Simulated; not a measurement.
# CaSe (rocksalt type): how the settings move a single-point run

How sensitive is a single-point run of CaSe (rocksalt type) to its settings? A reference run comes first, then two runs with altered input.

Program: an electronic-structure code. Level of theory: reference: DFT, PBE, norm-conserving pseudopotentials, the program's default files, scalar-relativistic. These are calculated values, not measurements.

1 further run of the same task is left out (it didn't finish). Runs told in other sessions of the task aren't counted.

## 1. Starting point

The structure is cubic, space group Fm-3m (No. 225). Conventional cell: a = 5.958 Å, b = 5.958 Å, c = 5.958 Å, α = 90.00°, β = 90.00°, γ = 90.00°. Ca (site symmetry m-3m) is surrounded by 6 Se at 2.98 Å. Se (site symmetry m-3m) is surrounded by 6 Ca at 2.98 Å.

Coordinates:

```
Ca Se
1.0
     0.00000    2.97897    2.97897
     2.97897    0.00000    2.97897
     2.97897    2.97897    0.00000
Ca Se
1 1
Direct
  0.00000 0.00000 0.00000
  0.50000 0.50000 0.50000
```

## 2. Reference

File input.yaml:

```yaml
crystal:
  lattice:
    - [0.0, 2.9789654395, 2.9789654395]
    - [2.9789654395, 0.0, 2.9789654395]
    - [2.9789654395, 2.9789654395, 0.0]
  atoms:
    - { symbol: Ca, position: [0.0, 0.0, 0.0] }
    - { symbol: Se, position: [0.5, 0.5, 0.5] }
kpoints:
  mp_grid: { grid: [12, 12, 12] }
scf:
  occupations: { method: fermi_dirac, width: 0.08 }
hamiltonian:
  xc: pbe
  pseudopotentials: { kind: nc }
output:
  forces: true
  stress: true
  eigenvalues: true
```

Run with:

```
$ dft run input.yaml --threads 1 --pin off --max-ram 2048MiB --backend cpu --events-out ev --progress --plain --runs-dir out
```

The main lines of its log:

```text
[...]
Basis set: ecut = 1170.089609 eV, 4909 PW (Γ), exchange–correlation on 96×96×96 points (8 copies of the dense FFT grid, shifted against one another)
[...]
k-points: 72 of 1728
[...]
SCF iter   1: F=—  HF=-4358.044612 eV  |F-HF|=—  |Δ(HF+E_count)|=         —  Δρ=7.36e-2  dr2=4.54e0  ethr=3.10e-3  ⟨swp⟩=8.3  Hψ=8925  notcnv=0
preconditioner: auto → none  [insulator: Δε(μ)=0.269 eV  Ē_g=6.713 eV  σ=0.080 eV  W_gap=0.68  n_scr=14 (ndim 8)  ℏωp=14.4 eV  f_vac=0.000  D(μ)=0.03/eV (n_scr^D=0)  ε∞_Penn≈5.6]
SCF iter   2: F=—  HF=-4356.636610 eV  |F-HF|=—  |Δ(HF+E_count)|=    1.41e0  Δρ=2.55e-2  dr2=5.57e-1  ethr=3.10e-3  ⟨swp⟩=4.9  Hψ=3671  notcnv=0
[...]
SCF iter   7: F=—  HF=-4356.485617 eV  |F-HF|=—  |Δ(HF+E_count)|=   1.33e-4  Δρ=2.29e-5  dr2=4.50e-7  ethr=2.56e-8  ⟨swp⟩=2.2  Hψ=1705  notcnv=0
SCF iter   8: F=-4356.485616 eV  HF=-4356.485616 eV  |F-HF|=2.01e-8  |Δ(HF+E_count)|=   1.59e-7  Δρ=4.93e-6  dr2=2.29e-8  ethr=3.85e-10  ⟨swp⟩=10.1  Hψ=7100  notcnv=0
[...]
SCF converged after 8 iterations
Free energy (F): -4356.485616 eV
[...]
E sigma→0 (E₀):  -4356.485616 eV
[...]
Fermi energy:    8.204270 eV
[...]
  P = ⅓ Tr σ = -0.0336 GPa (-0.336 kbar)
[...]
```

Wall time 14 s (1 thread of Arm Neoverse V1, shared host); peak memory 0.47 GiB.

## 3. Changing settings: starting moments, spin_polarized true

Changes to input.yaml since step 2:

```diff
@@ -6,4 +6,4 @@
   atoms:
-    - { symbol: Ca, position: [0.0, 0.0, 0.0] }
-    - { symbol: Se, position: [0.5, 0.5, 0.5] }
+    - { symbol: Ca, position: [0.0, 0.0, 0.0], spin: 2.0 }
+    - { symbol: Se, position: [0.5, 0.5, 0.5], spin: 3.0 }
 kpoints:
@@ -19 +19,3 @@
   eigenvalues: true
+magnetization:
+  spin_polarized: true
```

Run with:

```
$ dft run input.yaml --threads 1 --pin off --max-ram 2048MiB --backend cpu --events-out ev --progress --plain --runs-dir out
```

The log of the run, cut to the lines that bear on the results:

```text
[...]
Pseudopotentials: kind: nc
Pseudopotential: Ca, nc, valence charge 10, recommended cutoff 925.187132 eV (normal), Ca.nc.paw (PseudoDojo's, or run here from an input of PseudoDojo's: the run reads no file of this project's for it)
Pseudopotential: Se, nc, valence charge 16, recommended cutoff 1170.089609 eV (normal), Se.nc.paw
Functional definition: PBE
[...]
Crystal: 2 atoms, lattice volume = 52.872 Å³
Basis set: ecut = 1170.089609 eV, 4909 PW (Γ), exchange–correlation on 96×96×96 points (8 copies of the dense FFT grid, shifted against one another)
Bands: 20, of which v1, the nominal top of the filled ones, is band 13 counted from 1 (12 counted from 0)
Symmetry: 48 space group operations
Space group: Fm-3m (ITA 225), of the structure as read, at distance tolerance 3.8e-5 Å
Magnetic group: BNS 225.116 (UNI 1618), of the structure as read, at distance tolerance 3.8e-5 Å
k-points: 72 of 1728
[...]
Starting moments: Σ|m| = 5 μB on 2 of 2 sites
[...]
SCF iter   1: F=—  HF=-4355.580201 eV  |F-HF|=—  |Δ(HF+E_count)|=         —  Δρ=1.63e-1 (↑1.63e-1 ↓1.43e-1)  dr2=4.96e0  dr2_m=1.07e1  M=0.080 μB ∫|m|=0.193 μB  β_m=0.30  ethr=3.10e-3  ⟨swp⟩=10.4  Hψ=20894  notcnv=0  defer=1
[...]
spin=Collinear: Kerker preconditioning applied to the charge; magnetization (m = ρ↑ − ρ↓) channel mixes plain (no charge-response kernel on spin).
[...]
spin-set hold released at iteration 6 (site moments contracting): the magnetisation degrees of freedom join the quasi-Newton model from the next iteration; the mixer history was flushed
[...]
SCF iter  13: F=-4356.485616 eV  HF=-4356.485616 eV  |F-HF|=1.73e-11  |Δ(HF+E_count)|=   1.18e-9  Δρ=6.41e-8 (↑5.98e-8 ↓6.41e-8)  dr2=5.97e-12  dr2_m=2.31e-13  M=0.000 μB ∫|m|=0.000 μB  ethr=1.11e-12  ⟨swp⟩=3.1  Hψ=6029  notcnv=0
WARN: the starting moments were not kept: the SCF closed with an absolute magnetisation of 4.2e-7 μB, where they sum to 5 μB in size (2 sites). That is at most 0.1 of that sum. Measured as dr2_m measures the in/out step, that magnetisation stands 2.4e-14 eV from none, at or under the [...]
SCF converged after 13 iterations
Magnetization: 0.0000 μB (13.0000 up, 13.0000 down)
Absolute magnetization: 0.0000 μB (∫|ρ↑−ρ↓|)
Spin contamination: 0.0000 ħ² per cell (⟨S²⟩ above its minimum at these occupations)
Per-site moments (μB) at R_I (Å): [(-4.4666537161114385e-9, 1.22882324379375), (-1.2417641180715037e-7, 1.22882324379375)]
Free energy (F): -4356.485616 eV
[...]
E sigma→0 (E₀):  -4356.485616 eV
Entropy (-TS):   -0.000000 eV (-0.000 meV/atom)
Fermi energy:    8.204266 eV
[...]
--- Forces (eV/Å), atoms counted from 1 ---
  atom   1  Ca    -0.00000000     0.00000000     0.00000000
  atom   2  Se     0.00000000    -0.00000000     0.00000000
[...]
--- Stress (GPa, compression-positive) ---
       -0.033701      -0.000000       0.000000
        0.000000      -0.033701      -0.000000
       -0.000000       0.000000      -0.033701
  P = ⅓ Tr σ = -0.0337 GPa (-0.337 kbar)
--- Band table (eV; the first three rows and the last of 144) ---
  k-point 0 ↑: bands = ["-38.7704", "-38.7704", "-38.7631", "-38.7631", "-38.7631", "-32.7063", "-13.6868", "-13.6868", "-13.6868", "-4.5835", "7.1416", "7.1416", "7.1416", "10.3713", "10.8574", "10.8574", "10.8574", "11.4012", "11.4012", "16.8223"]
[...]
```

It took 40 s on 1 thread of Arm Neoverse V1, shared host; peak memory 0.67 GiB.

With the changed spin polarisation the energy stays within 0.5 meV/atom: no moment survives, so both runs end on the same non-magnetic state.

## 4. Changed: dr2_threshold 1.0e-11, preconditioner resta

Changes to input.yaml since step 2:

```diff
@@ -12,2 +12,4 @@
   occupations: { method: fermi_dirac, width: 0.08 }
+  convergence: { dr2_threshold: 1.0e-11 }
+  mixing: { preconditioner: resta }
 hamiltonian:
```

Run with:

```
$ dft run input.yaml --threads 1 --pin off --max-ram 2048MiB --backend cpu --events-out ev --progress --plain --runs-dir out
```

The log of the run, cut to the lines that bear on the results:

```text
[...]
[... 4 set-up lines as earlier in the session ...]
[...]
Crystal: 2 atoms, lattice volume = 52.872 Å³
Basis set: ecut = 1170.089609 eV, 4909 PW (Γ), exchange–correlation on 96×96×96 points (8 copies of the dense FFT grid, shifted against one another)
Bands: 17, of which v1, the nominal top of the filled ones, is band 13 counted from 1 (12 counted from 0)
[... 2 set-up lines as earlier in the session ...]
k-points: 72 of 1728
[...]
SCF iter  10: F=-4356.485616 eV  HF=-4356.485616 eV  |F-HF|=2.09e-11  |Δ(HF+E_count)|=   1.17e-9  Δρ=1.73e-7  dr2=7.24e-12  ethr=1.00e-12  ⟨swp⟩=10.9  Hψ=9666  notcnv=0
[...]
SCF converged after 10 iterations
Free energy (F): -4356.485616 eV
[...]
E sigma→0 (E₀):  -4356.485616 eV
Entropy (-TS):   -0.000000 eV (-0.000 meV/atom)
Fermi energy:    8.204267 eV
[...]
--- Forces (eV/Å), atoms counted from 1 ---
  atom   1  Ca    -0.00000000     0.00000000    -0.00000000
  atom   2  Se     0.00000000     0.00000000    -0.00000000
[...]
--- Stress (GPa, compression-positive) ---
       -0.033711      -0.000000      -0.000000
        0.000000      -0.033711       0.000000
       -0.000000      -0.000000      -0.033711
  P = ⅓ Tr σ = -0.0337 GPa (-0.337 kbar)
--- Band table (eV; the first three rows and the last of 72) ---
  k-point 0: bands = ["-38.7704", "-38.7704", "-38.7631", "-38.7631", "-38.7631", "-32.7063", "-13.6868", "-13.6868", "-13.6868", "-4.5835", "7.1416", "7.1416", "7.1416", "10.3713", "10.8574", "10.8574", "10.8574"]
[...]
```

It took 16 s on 1 thread of Arm Neoverse V1, shared host; peak memory 0.46 GiB.

With the changed convergence setting and mixing the energy agrees within 0.5 meV/atom. Cost: 10 SCF cycles against 8.

## 5. Comparison

| run | ending | energy change | pressure (GPa) | gap (eV) | force (eV/Å) | cycles | time |
| --- | --- | --- | --- | --- | --- | --- | --- |
| reference | converged | 0 | 0.0 | 2.08 | 0.00 | 8 | 14 s |
| 1: starting moments, spin_polarized true | converged | 0.0 meV/atom | 0.0 | 2.08 | 0.00 | 13 | 40 s |
| 2: dr2_threshold 1.0e-11, preconditioner resta | converged | 0.0 meV/atom | 0.0 | 2.08 | 0.00 | 10 | 16 s |

Residual by cycle in the longest SCF loop of each run; runs are numbered as in the table. The quantity is the density residual dr2, in eV.

| cycle | reference | run 1 | run 2 |
| --- | --- | --- | --- |
| 1 | 4.54 | 4.96 | 4.54 |
| 2 | 0.557 | 1.9 | 0.479 |
| 3 | 0.0457 | 0.117 | 0.0416 |
| 4 | 0.00385 | 0.0684 | 0.00281 |
| 5 | 2.3e-4 | 0.00517 | 3.1e-4 |
| 6 | 6.7e-6 | 0.00153 | 5.8e-6 |
| 8 | 2.3e-8 | 1.2e-4 | 7.8e-8 |
| 9 | - | 4.8e-5 | 5.0e-9 |
| 10 | - | 1.6e-6 | 7.2e-12 |
| 11 | - | 9.0e-9 | - |
| 12 | - | 2.9e-10 | - |
| 13 | - | 6.0e-12 | - |

What this shows: Of the converged runs whose energies compare with the reference's, none moves it noticeably. Of the variants the dearest is «starting moments, spin_polarized true» (40 s), the cheapest «dr2_threshold 1.0e-11, preconditioner resta» (16 s), on a shared host.
